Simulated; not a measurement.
# CH6SeSi2: single point in a Gaussian basis, by script

Wanted for CH6SeSi2: a single point in a Gaussian basis.

All numbers are computed with an electronic-structure code through its Python package. Level of theory: PBE/cc-pVDZ.

### Step 1. The system

Bond lengths: C1–Si2 1.815 Å, Si2–Se3 2.253 Å, C1–Si4 1.893 Å, Se3–Si4 2.259 Å, C1–H5 1.136 Å, C1–H6 1.169 Å, Si2–H7 1.476 Å, Si2–H8 1.425 Å, Si4–H9 1.539 Å, Si4–H10 1.400 Å. Angles (14 of 19 angles, heavy atoms first): C1–Si2–Se3 91.7°, Si2–C1–Si4 100.4°, Si2–Se3–Si4 78.4°, C1–Si4–Se3 89.5°, C1–Si2–H7 111.2°, C1–Si2–H8 113.1°, Se3–Si2–H7 110.9°, Se3–Si2–H8 111.0°, Si2–C1–H5 113.8°, Si2–C1–H6 112.6°, Si4–C1–H5 111.4°, Si4–C1–H6 111.3°, C1–Si4–H9 109.9°, C1–Si4–H10 112.8°.

No structure file is read: the coordinates are typed or built in the script.

### Step 2. The script

Input file ch6sesi2_energy.py:

```python
"""Electronic structure of the CH6SeSi2 molecule."""

import warnings

import dft as az

GEOMETRY = """
C    -0.50340    0.36200   -0.55370
Si   -0.27870   -1.41160   -0.23890
Se    1.27440   -1.00270    1.34070
Si    0.75380    1.08830    0.66130
H    -0.27290    0.67090   -1.62260
H    -1.58750    0.72740   -0.31100
H     0.32230   -2.08850   -1.40500
H    -1.43180   -2.02850    0.32730
H     0.02150    1.84620    1.78320
H     1.78560    1.78530    0.02170
"""


def main() -> None:
    warnings.simplefilter("ignore", az.DeckWarning)

    geometry = az.Crystal.molecule()
    for line in GEOMETRY.strip().splitlines():
        symbol, *xyz = line.split()
        geometry = geometry.atom(symbol, [float(v) for v in xyz])

    calculation = geometry.calculation().basis(gaussian="cc-pVDZ").functional("pbe")
    print(calculation.to_yaml())
    trace = []
    outcome = calculation.session().plan().execute(on_event=trace.append)
    r = outcome.report
    for event in trace:
        if event["event"] == "mean_field_evaluation" and event["data"]["evaluation"] <= 25:
            print("pass {evaluation:3d}  E = {energy_ev:.6f} eV  gradient {gradient_ev:.1e}".format(**event["data"]))

    for key in ("converged", "free_energy_ev", "reference_energy_ev", "n_frozen", "n_occupied", "n_virtual"):
        print(f"{key:22s} {r[key]}")


if __name__ == "__main__":
    main()
```

### Step 3. The run

Run with:

```console
$ python ch6sesi2_energy.py
```

Standard output:

```text
crystal:
  periodic: [false, false, false]
  atoms:
    - { symbol: C, position_ang: [-0.5034, 0.362, -0.5537] }
    - { symbol: Si, position_ang: [-0.2787, -1.4116, -0.2389] }
    - { symbol: Se, position_ang: [1.2744, -1.0027, 1.3407] }
    - { symbol: Si, position_ang: [0.7538, 1.0883, 0.6613] }
    - { symbol: H, position_ang: [-0.2729, 0.6709, -1.6226] }
    - { symbol: H, position_ang: [-1.5875, 0.7274, -0.311] }
    - { symbol: H, position_ang: [0.3223, -2.0885, -1.405] }
    - { symbol: H, position_ang: [-1.4318, -2.0285, 0.3273] }
    - { symbol: H, position_ang: [0.0215, 1.8462, 1.7832] }
    - { symbol: H, position_ang: [1.7856, 1.7853, 0.0217] }
basis:
  gaussian:
    orbitals: cc-pVDZ
hamiltonian:
  xc: pbe

pass   1  E = -82212.383099 eV  gradient 5.4e+01
pass   2  E = -82195.363104 eV  gradient 8.7e+01
pass   3  E = -82219.448857 eV  gradient 1.2e+01
pass   4  E = -82219.784173 eV  gradient 6.1e+00
pass   5  E = -82219.895722 eV  gradient 1.8e+00
pass   6  E = -82219.907497 eV  gradient 2.7e-01
pass   7  E = -82219.907797 eV  gradient 2.7e-01
pass   8  E = -82219.907383 eV  gradient 2.7e-01
pass   9  E = -82219.907595 eV  gradient 1.0e-01
pass  10  E = -82219.907630 eV  gradient 2.2e-02
pass  11  E = -82219.878697 eV  gradient 7.9e-02
pass  12  E = -82219.878711 eV  gradient 2.0e-02
pass  13  E = -82219.878712 eV  gradient 1.3e-02
pass  14  E = -82219.878712 eV  gradient 1.4e-03
pass  15  E = -82219.878712 eV  gradient 2.0e-04
pass  16  E = -82219.878712 eV  gradient 2.0e-04
pass  17  E = -82219.878712 eV  gradient 7.8e-05
pass  18  E = -82219.878712 eV  gradient 7.8e-05
converged              True
free_energy_ev         -82219.87875083063
reference_energy_ev    -82219.87875083063
n_frozen               0
n_occupied             [37, 37]
n_virtual              [70, 70]
```

Run time: 4.1 s. Hardware: 1 thread of Arm Neoverse V1, shared host; peak memory 0.22 GiB.

### Step 4. What the engine kept of the run

From the engine's report, whether the script printed it or not:

```tsv
item	value
SCF cycles in all	18
orbitals	107
total energy (eV)	-82219.87875
```

### Step 5. The command-line twin

Run from a file, the same calculation prints its log.

Input file input.yaml:

```yaml
crystal:
  periodic: [false, false, false]
  atoms:
    - { symbol: C, position_ang: [-0.5034, 0.362, -0.5537] }
    - { symbol: Si, position_ang: [-0.2787, -1.4116, -0.2389] }
    - { symbol: Se, position_ang: [1.2744, -1.0027, 1.3407] }
    - { symbol: Si, position_ang: [0.7538, 1.0883, 0.6613] }
    - { symbol: H, position_ang: [-0.2729, 0.6709, -1.6226] }
    - { symbol: H, position_ang: [-1.5875, 0.7274, -0.311] }
    - { symbol: H, position_ang: [0.3223, -2.0885, -1.405] }
    - { symbol: H, position_ang: [-1.4318, -2.0285, 0.3273] }
    - { symbol: H, position_ang: [0.0215, 1.8462, 1.7832] }
    - { symbol: H, position_ang: [1.7856, 1.7853, 0.0217] }
basis:
  gaussian: { orbitals: cc-pVDZ }
hamiltonian:
  xc: pbe
```

Run with:

```console
$ dft run input.yaml --threads 1 --pin off --max-ram 4096MiB --backend cpu --events-out ev --progress --plain --runs-dir out
```

Standard output:

```text
Warning: RAYON_NUM_THREADS=1 ignored (pool sized by the plan → 1); use --threads N
Engine: dft, aarch64-unknown-linux-gnu
Functional definition: PBE
  parameter kappa = 0.804
  parameter beta = 0.06672455060314922
  exchange = pbe_x(kappa = kappa, mu = beta*pi^2/3)
  correlation = pbe_c(beta = beta)
1388 factors; their error is unknown
mean field evaluation 1: about -82212.3831 eV, gradient 5.4e1 eV
mean field evaluation 2: about -82195.3631 eV, gradient 8.7e1 eV
mean field evaluation 4: about -82219.7842 eV, gradient 6.1e0 eV
mean field evaluation 8: about -82219.9074 eV, gradient 2.7e-1 eV
mean field evaluation 16: about -82219.8787 eV, gradient 2.0e-4 eV
mean field -82219.87871218 eV, -3021.5248120373 hartree, gradient 7.8e-5 eV, S^2 0.000000; 0 other end points of the search recorded, 0 dependent functions left out
reference -82219.87875083 eV, -3021.5248134576 hartree; 37, 37 occupied and 70, 70 virtual orbitals, 1388 factors
Total energy: -82219.87875083 eV, -3021.5248134576 hartree
```

It took 3.8 s on 1 thread of Arm Neoverse V1, shared host; peak memory 0.15 GiB.

Script and command line differ by 0.000 meV in the energy.

### Step 6. Summary of results

```
    quantity           value
total energy  -82219.8788 eV
```

**Reading.** The run converged in 18 cycles with 107 orbitals. Caveats:
- The geometry is a force-field or estimated start, not a minimum of this method, and the basis set is short of its limit.
- Early passes use coarser integrals and grids, so their energies can't be compared with the last.
